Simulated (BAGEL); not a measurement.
# ZnSiH4O (SMILES [OH][Zn][SiH3]): HF/3-21G (density fitting with qzvpp-jkfit)

Aim: the vertical singlet–triplet gap of ZnSiH4O at HF/3-21G (density fitting with qzvpp-jkfit), from 2 runs. 

The calculation is run with BAGEL 1.2.2.

7 further runs of the same task are left out: 1 for a known fault of the program, 4 that didn't finish, 2 set aside as unsound or not needed.

## Step 1: The system as given

ZnSiH4O has 7 atoms, charge 0, and is taken as a singlet. SMILES: `[OH][Zn][SiH3]`. Geometry: a GFN2-xTB relaxation, a rough one for these elements and not checked as a minimum.

Bond lengths: O1–Zn2 1.731 Å, Zn2–Si3 2.333 Å, O1–H4 0.952 Å, Si3–H5 1.468 Å, Si3–H6 1.469 Å, Si3–H7 1.465 Å. Angles: O1–Zn2–Si3 136.2°, Zn2–O1–H4 146.9°, Zn2–Si3–H5 112.6°, Zn2–Si3–H6 112.3°, Zn2–Si3–H7 114.8°, H5–Si3–H6 105.8°, H5–Si3–H7 105.2°, H6–Si3–H7 105.3°.

## Step 2: A single-point energy at HF/3-21G (density fitting with qzvpp-jkfit)

File input.json:

```json
{ "bagel": [

{
  "title": "molecule",
  "basis": "3-21g",
  "df_basis": "qzvpp-jkfit",
  "angstrom": "true",
  "geometry": [
    { "atom": "O", "xyz": [      -1.451210,      -2.011740,      -0.035210 ] },
    { "atom": "Zn", "xyz": [      -1.076640,      -0.334710,      -0.240160 ] },
    { "atom": "Si", "xyz": [       0.805560,       1.015810,       0.033630 ] },
    { "atom": "H", "xyz": [      -2.116470,      -2.690910,      -0.079500 ] },
    { "atom": "H", "xyz": [       1.927770,       0.598300,      -0.815750 ] },
    { "atom": "H", "xyz": [       1.314900,       0.990980,       1.411180 ] },
    { "atom": "H", "xyz": [       0.596090,       2.432270,      -0.274190 ] }
  ]
},

{
  "title": "hf"
},

{
  "title": "print",
  "file": "orbitals.molden",
  "orbitals": "true"
}

]}
```

Command:

```
$ BAGEL_NUM_THREADS=1 BAGEL input.json > input.out
```

The log of the run:

```text
* using 1 threads per process

  ===============================================================
  ===============================================================

  *** Geometry ***

  { "atom" : "O", "xyz" : [     -2.742389,     -3.801638,     -0.066537 ] },
  { "atom" : "Zn", "xyz" : [     -2.034555,     -0.632510,     -0.453837 ] },
  { "atom" : "Si", "xyz" : [      1.522288,      1.919603,      0.063551 ] },
  { "atom" : "H", "xyz" : [     -3.999549,     -5.085083,     -0.150233 ] },
  { "atom" : "H", "xyz" : [      3.642957,      1.130623,     -1.541544 ] },
  { "atom" : "H", "xyz" : [      2.484801,      1.872681,      2.666744 ] },
  { "atom" : "H", "xyz" : [      1.126447,      4.596324,     -0.518144 ] },

  Number of auxiliary basis functions:      541

  Since a DF basis is specified, we compute 2- and 3-index integrals:
    o Being stored without compression. Storage requirement is 0.014 GB

  Number of basis functions:       57
  Number of electrons      :       56

    * METHOD: MOLECULE                             0.24

  *** RHF ***

  === Nuclear Repulsion ===
   230.3102228700

      * DIIS with orbital gradients will be used.

  === RHF iteration (3-21g) ===
      0      -2132.97452652          0.02620084           0.06
      1      -2133.06594217          0.02095004           0.06
      2      -2133.15353230          0.00138223           0.06
      3      -2133.15500414          0.00031113           0.06
      4      -2133.15510030          0.00010251           0.06
      5      -2133.15511220          0.00004638           0.06
      6      -2133.15511358          0.00001463           0.06
      7      -2133.15511375          0.00000381           0.06
      8      -2133.15511377          0.00000108           0.06
      9      -2133.15511377          0.00000050           0.06
     10      -2133.15511377          0.00000020           0.06
     11      -2133.15511377          0.00000005           0.06
     12      -2133.15511377          0.00000002           0.06
     13      -2133.15511377          0.00000001           0.06
    * SCF iteration converged.

    * Permanent dipole moment:
           (    1.287424,    -0.108718,     0.365718) a.u.

    * METHOD: HF                                   1.05

    * METHOD: PRINT                                0.01

  ===============================================================
```

Run time: 1.4 s. Hardware: 1 thread of Arm Neoverse V1, shared host; peak memory 0.098 GiB.

## Step 3: The triplet, same level

File input.json:

```json
{ "bagel" : [

{
  "title" : "molecule",
  "basis" : "3-21g",
  "df_basis" : "qzvpp-jkfit",
  "angstrom" : "true",
  "geometry" : [
    { "atom" : "O", "xyz" : [   -1.451210,   -2.011740,   -0.035210 ] },
    { "atom" : "Zn", "xyz" : [   -1.076640,   -0.334710,   -0.240160 ] },
    { "atom" : "Si", "xyz" : [    0.805560,    1.015810,    0.033630 ] },
    { "atom" : "H", "xyz" : [   -2.116470,   -2.690910,   -0.079500 ] },
    { "atom" : "H", "xyz" : [    1.927770,    0.598300,   -0.815750 ] },
    { "atom" : "H", "xyz" : [    1.314900,    0.990980,    1.411180 ] },
    { "atom" : "H", "xyz" : [    0.596090,    2.432270,   -0.274190 ] }
  ]
},
{
  "title" : "uhf",
  "nopen" : 2
},
{
  "title" : "print",
  "file" : "orbitals.molden",
  "orbitals" : "true"
}

]}
```

Command:

```
$ BAGEL_NUM_THREADS=1 BAGEL input.json > input.out
```

The log of the run:

```text
* using 1 threads per process

  ===============================================================
  ===============================================================

  *** Geometry ***

  { "atom" : "O", "xyz" : [     -2.742389,     -3.801638,     -0.066537 ] },
  { "atom" : "Zn", "xyz" : [     -2.034555,     -0.632510,     -0.453837 ] },
  { "atom" : "Si", "xyz" : [      1.522288,      1.919603,      0.063551 ] },
  { "atom" : "H", "xyz" : [     -3.999549,     -5.085083,     -0.150233 ] },
  { "atom" : "H", "xyz" : [      3.642957,      1.130623,     -1.541544 ] },
  { "atom" : "H", "xyz" : [      2.484801,      1.872681,      2.666744 ] },
  { "atom" : "H", "xyz" : [      1.126447,      4.596324,     -0.518144 ] },

  Number of auxiliary basis functions:      541

  Since a DF basis is specified, we compute 2- and 3-index integrals:
    o Being stored without compression. Storage requirement is 0.014 GB

  Number of basis functions:       57
  Number of electrons      :       56

    * METHOD: MOLECULE                             0.24

  *** Open-shell HF ***

  === Nuclear Repulsion ===
   230.3102228700

      * DIIS with orbital gradients will be used.

  === UHF iteration (3-21g) ===
      0      -2132.78887947          0.04996843           0.12
      1      -2132.87514336          0.04444833           0.11
      2      -2132.93647745          0.03290737           0.11
      3      -2132.99352523          0.00246335           0.11
      4      -2132.99652175          0.00105481           0.11
      5      -2132.99770834          0.00040656           0.11
      6      -2132.99788064          0.00023037           0.11
      7      -2132.99795378          0.00010858           0.11
      8      -2132.99797196          0.00004046           0.12
      9      -2132.99797381          0.00002060           0.12
     10      -2132.99797411          0.00000727           0.11
     11      -2132.99797419          0.00000354           0.11
     12      -2132.99797422          0.00000128           0.11
     13      -2132.99797422          0.00000065           0.11
     14      -2132.99797422          0.00000040           0.11
     15      -2132.99797422          0.00000023           0.11
     16      -2132.99797422          0.00000014           0.11
     17      -2132.99797422          0.00000007           0.11
     18      -2132.99797422          0.00000004           0.11
     19      -2132.99797422          0.00000002           0.11
     20      -2132.99797422          0.00000001           0.11
     21      -2132.99797422          0.00000001           0.12
     22      -2132.99797422          0.00000001           0.12
    * SCF iteration converged.

    * S^2 (UHF) is 2.0051

    * Permanent dipole moment:
           (   -0.924101,    -0.453014,    -0.179910) a.u.

    * METHOD: UHF                                  2.81

    * METHOD: PRINT                                0.01

  ===============================================================
```

It took 3.3 s on 1 thread of Arm Neoverse V1, shared host; peak memory 0.098 GiB.

## Step 4: Results

At HF/3-21G (density fitting with qzvpp-jkfit):

```
                                        quantity           value
                           singlet: total energy  -2133.15511 Eh
                          singlet: dipole moment          3.41 D
                            singlet: HOMO energy       -10.03 eV
                            singlet: LUMO energy         0.92 eV
                          singlet: HOMO–LUMO gap        10.95 eV
                           triplet: total energy  -2132.99797 Eh
                          triplet: dipole moment          2.66 D
                                   triplet: ⟨S²⟩           2.005
vertical energy of the triplet above the singlet        4.276 eV
```

At this shape the triplet lies 4.28 eV (99 kcal/mol) above the singlet.
